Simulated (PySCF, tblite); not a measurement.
# C4H3IO: NMR shieldings, spin-spin couplings, relativistic core levels

Aim: compute the NMR shieldings, spin-spin couplings, relativistic core levels of C4H3IO (`Ic1ccco1`).

Programs: tblite 0.8.0 and PySCF 2.14.0, with routines of our own; each step states its level. All values are computed. Atoms count from 0.

## (1) The system as given

9 atoms, charge 0, multiplicity 1; geometry from: force field or distance geometry start.

## (2) Optimising the geometry with GFN2-xTB

Job settings and geometry (Å):

```
{"job": {"kind": "relax", "xc": "GFN2-xTB", "basis": "xTB"}, "charge": 0, "multiplicity": 1}
I      3.240600    -0.164600     0.253900
C      1.124100    -0.236600     0.098100
C      0.318200     0.866400    -0.069700
C     -1.015500     0.428200    -0.130900
C     -0.919600    -0.955900     0.041100
O      0.344400    -1.271000     0.159000
H      0.609200     1.909500    -0.166900
H     -1.899300     1.027900    -0.249200
H     -1.788500    -1.597800     0.039400
```

The run is started by

```console
OMP_NUM_THREADS=1 python heavy_run.py task.json out
```

One launch serves the whole session: the jobs run in the order shown.

Output:

```text
step      E/eV     max force
  0    -488.06611    3.804
  1    -488.29342    1.082
  2    -488.32157    0.707
  3    -488.35562    0.608
  4    -488.38878    0.409
  5    -488.39789    0.341
  6    -488.40948    0.430
  7    -488.41858    0.400
  8    -488.42465    0.218
  9    -488.42668    0.162
 10    -488.42792    0.140
 11    -488.42922    0.158
 12    -488.43108    0.141
 13    -488.43244    0.097
 14    -488.43306    0.067
 15    -488.43327    0.037
 16    -488.43338    0.024
 17    -488.43342    0.013
 18    -488.43343    0.006
```

Along the way:

| step | energy from step 0 (eV) | largest force (eV/Å) |
| --- | --- | --- |
| 0 | 0.0000 | 3.8039 |
| 1 | -0.2273 | 1.0824 |
| 2 | -0.2555 | 0.7072 |
| 3 | -0.2895 | 0.6081 |
| 4 | -0.3227 | 0.4090 |
| 5 | -0.3318 | 0.3409 |
| 6 | -0.3434 | 0.4301 |
| 7 | -0.3525 | 0.4005 |
| 8 | -0.3585 | 0.2178 |
| 9 | -0.3606 | 0.1617 |
| 10 | -0.3618 | 0.1404 |
| 11 | -0.3631 | 0.1581 |
| 12 | -0.3650 | 0.1407 |
| 13 | -0.3663 | 0.0972 |
| 14 | -0.3670 | 0.0671 |
| 15 | -0.3672 | 0.0371 |
| 16 | -0.3673 | 0.0237 |
| 17 | -0.3673 | 0.0127 |
| 18 | -0.3673 | 0.0062 |

Close pairs (by a distance rule), those that changed most:

| bond | before (Å) | after (Å) | change (Å) |
| --- | --- | --- | --- |
| I0–C1 | 2.123 | 2.078 | -0.045 |
| C1–O5 | 1.297 | 1.339 | +0.042 |
| C3–C4 | 1.398 | 1.360 | -0.038 |
| C4–O5 | 1.308 | 1.345 | +0.037 |
| C2–H6 | 1.087 | 1.070 | -0.017 |
| C1–C2 | 1.376 | 1.360 | -0.016 |
| C2–C3 | 1.405 | 1.417 | +0.012 |
| C4–H8 | 1.080 | 1.072 | -0.009 |

The final coordinates are the input of the step that follows.

## (3) Vibrational analysis with GFN2-xTB

Job settings and geometry (Å):

```
{"job": {"kind": "ir", "xc": "GFN2-xTB", "basis": "xTB"}, "charge": 0, "multiplicity": 1}
I      3.153546    -0.333887     0.263462
C      1.090858    -0.148437     0.092183
C      0.301034     0.944823    -0.083890
C     -1.022440     0.439813    -0.125081
C     -0.920682    -0.907709     0.029091
O      0.366908    -1.272974     0.161990
H      0.619051     1.962661    -0.171466
H     -1.919728     1.009183    -0.251639
H     -1.654986    -1.687480     0.060170
```

Output:

```text
mode    cm-1     km/mol
  1     183.8      0.17
  2     211.5      0.38
  3     317.7      5.82
  4     579.8      0.95
  5     597.2      6.45
  6     765.9     12.21
  7     819.6     10.55
  8     843.6      1.14
  9     855.7      0.44
 10     888.9     15.73
 11    1033.5     30.36
 12    1071.3      6.43
 13    1111.2     16.18
 14    1176.5     36.86
 15    1215.9     10.68
 16    1355.4      9.68
 17    1448.5     62.61
 18    1559.8      6.84
 19    3175.1      0.68
 20    3190.5     14.41
 21    3199.3      2.16
```

The strongest bands and the atoms that carry them (share of the mass-weighted mode):

| cm⁻¹ | km/mol | atoms |
| --- | --- | --- |
| 766 | 12.2 | H8 76 %, C4 18 % |
| 889 | 15.7 | C2 28 %, O5 28 %, C1 23 % |
| 1034 | 30.4 | H6 51 %, H7 18 %, H8 10 %, O5 10 % |
| 1111 | 16.2 | H8 35 %, O5 18 %, C4 17 %, H6 17 % |
| 1176 | 36.9 | H8 21 %, O5 20 %, C1 18 %, C2 15 % |
| 1216 | 10.7 | O5 30 %, C1 26 %, C4 17 %, H6 12 % |
| 1448 | 62.6 | C1 31 %, C4 29 %, C3 16 %, C2 16 % |
| 3190 | 14.4 | H7 46 %, H6 37 % |

## (4) Geometry optimisation at PBE0-D3(BJ)/def2-SVP

Job settings and geometry (Å):

```
{"job": {"xc": "PBE0", "basis": "def2-SVP", "d3": "d3bj", "grid": 1, "maxiter": 30, "shake": 0.01, "kind": "geom"}, "charge": 0, "multiplicity": 1}
I      3.173960    -0.359440     0.267640
C      1.085180    -0.152960     0.090030
C      0.280830     0.942500    -0.092540
C     -0.989210     0.442070    -0.128610
C     -0.923490    -0.914390     0.018540
O      0.363000    -1.268150     0.159600
H      0.628630     1.960660    -0.171220
H     -1.904270     1.014630    -0.256690
H     -1.656810    -1.682070     0.079520
```

Output:

```text
step   0  E = -526.70428712  max force = 0.057383
step   1  E = -526.70713666  max force = 0.012613
step   2  E = -526.70865247  max force = 0.006128
step   3  E = -526.70893693  max force = 0.004743
step   4  E = -526.70894771  max force = 0.004428
step   5  E = -526.70907299  max force = 0.001511
step   6  E = -526.70907565  max force = 0.001376
step   7  E = -526.70909179  max force = 0.000136
step   8  E = -526.70909240  max force = 0.000120
optimisation converged
```

It took 38 s on 1 thread of AMD EPYC 9R14, shared host; peak memory 0.46 GiB.

Step by step:

| step | energy from step 0 (eV) | largest force component (eV/Å) |
| --- | --- | --- |
| 0 | 0.0000 | 2.9508 |
| 1 | -0.0775 | 0.6486 |
| 2 | -0.1188 | 0.3151 |
| 3 | -0.1265 | 0.2439 |
| 4 | -0.1268 | 0.2277 |
| 5 | -0.1302 | 0.0777 |
| 6 | -0.1303 | 0.0708 |
| 7 | -0.1307 | 0.0070 |
| 8 | -0.1308 | 0.0062 |

Distances of close pairs at the start and the end, largest changes first:

| bond | before (Å) | after (Å) | change (Å) |
| --- | --- | --- | --- |
| C2–C3 | 1.366 | 1.430 | +0.065 |
| I0–C1 | 2.106 | 2.064 | -0.043 |
| C4–H8 | 1.063 | 1.087 | +0.023 |
| C1–O5 | 1.330 | 1.344 | +0.014 |
| C4–O5 | 1.342 | 1.352 | +0.010 |
| C2–H6 | 1.079 | 1.087 | +0.008 |
| C1–C2 | 1.371 | 1.365 | -0.006 |
| C3–C4 | 1.366 | 1.362 | -0.004 |

The final coordinates are the input of the step that follows.

| at the end point | value |
| --- | --- |
| point group (found at 0.08 Å tolerance) | Cs |
| rotational constants (GHz, main isotopes) | 9.307, 1.007, 0.909 |
| dipole moment (D) | 1.22 |

## (5) NMR shieldings: PBE0/pcJ-1 I:dyall-v2z, spin–orbit

Job settings and geometry (Å):

```
{"job": {"kind": "hnmr", "xc": "PBE0", "basis": {"default": "pcJ-1", "I": "dyall-v2z"}, "rel": "so"}, "charge": 0, "multiplicity": 1}
I      3.140724    -0.353765    -0.358460
C      1.099691    -0.155881    -0.127267
C      0.301099     0.948372    -0.047910
C     -1.028021     0.442349     0.103901
C     -0.919688    -0.915537     0.103769
O      0.373644    -1.283702    -0.034922
H      0.622971     1.985535    -0.092733
H     -1.944794     1.020192     0.199666
H     -1.638662    -1.725773     0.189358
```

Level: PBE0/pcJ-1 I:dyall-v2z GIAO NMR shielding, X2C with spin-orbit coupling, screened-nuclear two-electron part, Gaussian nuclei, gas phase.

Output:

```text
spin-free SCF
coarse grid: 41344 points
cycle   1  E = -7344.5633142676  dE =  8.475e-01  |g| = 5.077e-01  |ddm| = 3.095e+00
cycle   2  E = -7344.5255698671  dE =  3.774e-02  |g| = 6.498e-01  |ddm| = 6.963e-01
cycle   3  E = -7344.6052578809  dE = -7.969e-02  |g| = 9.916e-02  |ddm| = 4.430e-01
cycle   4  E = -7344.6065570567  dE = -1.299e-03  |g| = 6.399e-02  |ddm| = 1.341e-01
cycle   5  E = -7344.6075533290  dE = -9.963e-04  |g| = 1.219e-02  |ddm| = 6.172e-02
cycle   6  E = -7344.6075785681  dE = -2.524e-05  |g| = 4.002e-03  |ddm| = 1.060e-02
cycle   7  E = -7344.6075809736  dE = -2.406e-06  |g| = 1.356e-03  |ddm| = 3.390e-03
final grid: 86200 points
cycle   8  E = -7344.6083301334  dE = -2.826e-06  |g| = 4.248e-03  |ddm| = 3.303e-03
cycle   9  E = -7344.6083262633  dE =  3.870e-06  |g| = 4.939e-03  |ddm| = 5.607e-03
cycle  10  E = -7344.6083308624  dE = -4.599e-06  |g| = 1.755e-03  |ddm| = 4.900e-03
cycle  11  E = -7344.6083314981  dE = -6.356e-07  |g| = 3.806e-04  |ddm| = 1.373e-03
cycle  12  E = -7344.6083315223  dE = -2.427e-08  |g| = 5.741e-05  |ddm| = 3.608e-04
cycle  13  E = -7344.6083315231  dE = -7.640e-10  |g| = 4.566e-06  |ddm| = 4.801e-05
converged SCF energy = -7344.6083315231
two-component SCF
cycle   1  E = -7343.6754310750  dE = -7.344e+03  |FDS-SDF| = 1.219e+02
cycle   2  E = -7345.8425326822  dE = -2.167e+00  |FDS-SDF| = 3.992e-01
cycle   3  E = -7345.8434255747  dE = -8.929e-04  |FDS-SDF| = 1.527e-02
cycle   4  E = -7345.8434904097  dE = -6.484e-05  |FDS-SDF| = 8.004e-03
cycle   5  E = -7345.8435008236  dE = -1.041e-05  |FDS-SDF| = 2.260e-03
cycle   6  E = -7345.8435058037  dE = -4.980e-06  |FDS-SDF| = 8.479e-04
cycle   7  E = -7345.8435063258  dE = -5.221e-07  |FDS-SDF| = 2.950e-04
cycle   8  E = -7345.8435063617  dE = -3.592e-08  |FDS-SDF| = 9.975e-05
cycle   9  E = -7345.8435063657  dE = -3.956e-09  |FDS-SDF| = 4.265e-05
converged, E = -7345.8435063657

Field gradients (au) and densities at the nuclei (bohr^-3)
atom        Vxx        Vyy        Vzz        centre      nuclear mean
  0 I     -6.4392    -6.7178    13.1570     246057.992     238252.025
  1 C     -0.1469    -0.1675     0.3144        125.869        125.867
  2 C     -0.0476    -0.0946     0.1421        125.844        125.842
  3 C     -0.0482    -0.1183     0.1664        125.844        125.842
  4 C     -0.0210    -0.3090     0.3301        125.875        125.873
  5 O     -0.7008    -0.7786     1.4794        311.072        311.061
  6 H     -0.1423    -0.1669     0.3092          0.467          0.467
  7 H     -0.1428    -0.1658     0.3086          0.467          0.467
  8 H     -0.1334    -0.1712     0.3046          0.469          0.469
without picture change
  0 I                           14.2816                    537969.653

Core orbital energies (eV)
atom   shell        mean    spread
  0 I  1s       -33019.130   0.000
  0 I  2s        -5126.483   0.000
  0 I  3s        -1045.480   0.000
  0 I  4s         -187.934   0.000
  0 I  5s          -19.877   0.000
  0 I  2p1/2     -4806.306   0.000
  0 I  2p3/2     -4508.117   0.039
  0 I  3p1/2      -912.968   0.000
  0 I  3p3/2      -856.269   0.112
  0 I  4p1/2      -141.121   0.000
  0 I  4p3/2      -130.030   0.283
  0 I  3d3/2      -623.542   0.112
  0 I  3d5/2      -611.779   0.145
  0 I  4d3/2       -54.340   0.349
  0 I  4d5/2       -52.575   0.468

Shielding tensors (ppm)
atom      isotropic    diamagn.    paramagn.     s11        s22        s33       span
  0 I      4845.08     5086.11     -241.02    3899.40    4356.72    6279.14    2379.74
  1 C        97.87      253.34     -155.47     -26.75     148.14     172.22     198.97
  2 C        57.08      253.46     -196.38     -36.10      69.24     138.09     174.20
  3 C        65.97      254.65     -188.69     -20.22      58.77     159.35     179.57
  4 C        33.48      253.07     -219.59     -40.47      36.61     104.29     144.76
  5 O        11.80      394.47     -382.67    -105.84     -69.29     210.52     316.36
  6 H        24.58       30.23       -5.65      20.98      23.79      28.98       8.00
  7 H        24.85       29.98       -5.13      23.04      24.83      26.67       3.63
  8 H        23.80       29.12       -5.31      21.25      23.77      26.40       5.15
```

Run time: 2.1 min. Hardware: 1 thread of AMD EPYC 9R14, shared host; peak memory 1.6 GiB.

From this job:

| quantity | value |
| --- | --- |
| energy from spin-orbit coupling | -1.2352 Eh |

The fields below are evaluated on a grid from the run's orbitals.

Frontier orbitals at PBE0/dyall-v2z+pcJ-1, with the share of their density that lies nearest to each atom:

| orbital | energy (eV) | lies on |
| --- | --- | --- |
| HOMO | -6.49 | I0 32 %; C1, C4 about 20 % each; C2 12 % |
| LUMO | -0.72 | I0 61 %; C1 30 % |

ELF in a plane through or near 9 of the atoms.

Ten even steps from ' ' (0.00) to '@' (1.00):
```
                                                        
                                                        
                                                        
                    ==##**..                            
                  ==@@@@@@##..      ::..                
                  ++@@@@@@%%--    **@@@@--              
        ::--::    ..%%@@@@##==--++@@@@@@@@..            
      --**##**==    --##::::####**@@@@@@@@::            
    ::**%%%%%%##::  --**--..%%====##@@@@++              
    --##%%%%**++====++##%%++++==--++==::                
    --**==--##++::%%..%%--..  **####::                  
    ::++--++++++::##**--%%****::##::**==..              
    ..++==--**++--==--++++..****::@@@@@@##..            
    ..==##**==++**--  ==%%==##==++@@@@@@@@::            
      --**%%%%%%##..  ==%%%%**....%%@@@@##              
      ..==++####++    ..++++--    --##**..              
        ..::----..                                      
                                                        
                                                        
                                                        
```
The map spans 11.4 Å across and 9.0 Å up, centred on the molecule. Atoms in the plane (x, y in Å): I0 (-3.1, -0.7), C1 (-1.1, -0.3), C2 (-0.4, 0.9), C3 (1.0, 0.6), C4 (1.0, -0.8), O5 (-0.2, -1.3), H6 (-0.9, 1.9), H7 (1.8, 1.2), H8 (1.8, -1.5).

On the surface of density 0.002 e/bohr³ the electrostatic potential runs from -0.80 V near O5 to 1.41 V near I0.

## (6) Spin-spin couplings: PBE0/pcJ-1 I:dyall-v2z, spin–orbit

The job, as its differences from that of step 5:

```diff
@@ -1,2 +1,2 @@
-{"job": {"kind": "hnmr", "xc": "PBE0", "basis": {"default": "pcJ-1", "I": "dyall-v2z"}, "rel": "so"}, "charge": 0, "multiplicity": 1}
+{"job": {"kind": "hj", "xc": "PBE0", "basis": {"default": "pcJ-1", "I": "dyall-v2z"}, "rel": "so", "atoms": [0]}, "charge": 0, "multiplicity": 1}
 I      3.140724    -0.353765    -0.358460
```

Method: PBE0/pcJ-1 I:dyall-v2z indirect spin-spin coupling, X2C with spin-orbit coupling, screened-nuclear two-electron part, Gaussian nuclei, gas phase.

Output:

```text
spin-free SCF
coarse grid: 41344 points
cycle   1  E = -7344.5633142676  dE =  8.475e-01  |g| = 5.077e-01  |ddm| = 3.095e+00
cycle   2  E = -7344.5255698671  dE =  3.774e-02  |g| = 6.498e-01  |ddm| = 6.963e-01
cycle   3  E = -7344.6052578809  dE = -7.969e-02  |g| = 9.916e-02  |ddm| = 4.430e-01
cycle   4  E = -7344.6065570567  dE = -1.299e-03  |g| = 6.399e-02  |ddm| = 1.341e-01
cycle   5  E = -7344.6075533290  dE = -9.963e-04  |g| = 1.219e-02  |ddm| = 6.172e-02
cycle   6  E = -7344.6075785681  dE = -2.524e-05  |g| = 4.002e-03  |ddm| = 1.060e-02
cycle   7  E = -7344.6075809736  dE = -2.406e-06  |g| = 1.356e-03  |ddm| = 3.390e-03
final grid: 86200 points
cycle   8  E = -7344.6083301334  dE = -2.826e-06  |g| = 4.248e-03  |ddm| = 3.303e-03
cycle   9  E = -7344.6083262633  dE =  3.870e-06  |g| = 4.939e-03  |ddm| = 5.607e-03
cycle  10  E = -7344.6083308624  dE = -4.599e-06  |g| = 1.755e-03  |ddm| = 4.900e-03
cycle  11  E = -7344.6083314981  dE = -6.356e-07  |g| = 3.806e-04  |ddm| = 1.373e-03
cycle  12  E = -7344.6083315223  dE = -2.427e-08  |g| = 5.741e-05  |ddm| = 3.608e-04
cycle  13  E = -7344.6083315231  dE = -7.640e-10  |g| = 4.566e-06  |ddm| = 4.801e-05
converged SCF energy = -7344.6083315231
two-component SCF
cycle   1  E = -7343.6754310750  dE = -7.344e+03  |FDS-SDF| = 1.219e+02
cycle   2  E = -7345.8425326822  dE = -2.167e+00  |FDS-SDF| = 3.992e-01
cycle   3  E = -7345.8434255747  dE = -8.929e-04  |FDS-SDF| = 1.527e-02
cycle   4  E = -7345.8434904097  dE = -6.484e-05  |FDS-SDF| = 8.004e-03
cycle   5  E = -7345.8435008236  dE = -1.041e-05  |FDS-SDF| = 2.260e-03
cycle   6  E = -7345.8435058037  dE = -4.980e-06  |FDS-SDF| = 8.479e-04
cycle   7  E = -7345.8435063258  dE = -5.221e-07  |FDS-SDF| = 2.950e-04
cycle   8  E = -7345.8435063617  dE = -3.592e-08  |FDS-SDF| = 9.975e-05
cycle   9  E = -7345.8435063657  dE = -3.956e-09  |FDS-SDF| = 4.265e-05
converged, E = -7345.8435063657

Indirect spin-spin couplings
  i        j     bonds      J/Hz   K/1e19 T2/J   anisotropy/Hz
  0 127I    1  13C    1     -290.29     -476.95       181.1
  0 127I    2  13C    2      -16.53      -27.16       -72.5
  0 127I    3  13C    3       -6.53      -10.73        19.0
  0 127I    4  13C    3      -13.19      -21.67       -33.6
  0 127I    5  17O    2       15.25      -46.45       -81.1
  0 127I    6   1H    3       -2.56       -1.06        12.0
  0 127I    7   1H    4       -0.71       -0.29         6.4
  0 127I    8   1H    4       -2.30       -0.95         9.7
```

It took 96 s on 1 thread of AMD EPYC 9R14, shared host; peak memory 1.2 GiB.

In short:

| quantity | value |
| --- | --- |
| energy from spin-orbit coupling | -1.2352 Eh |

[end of part 1 of 3]
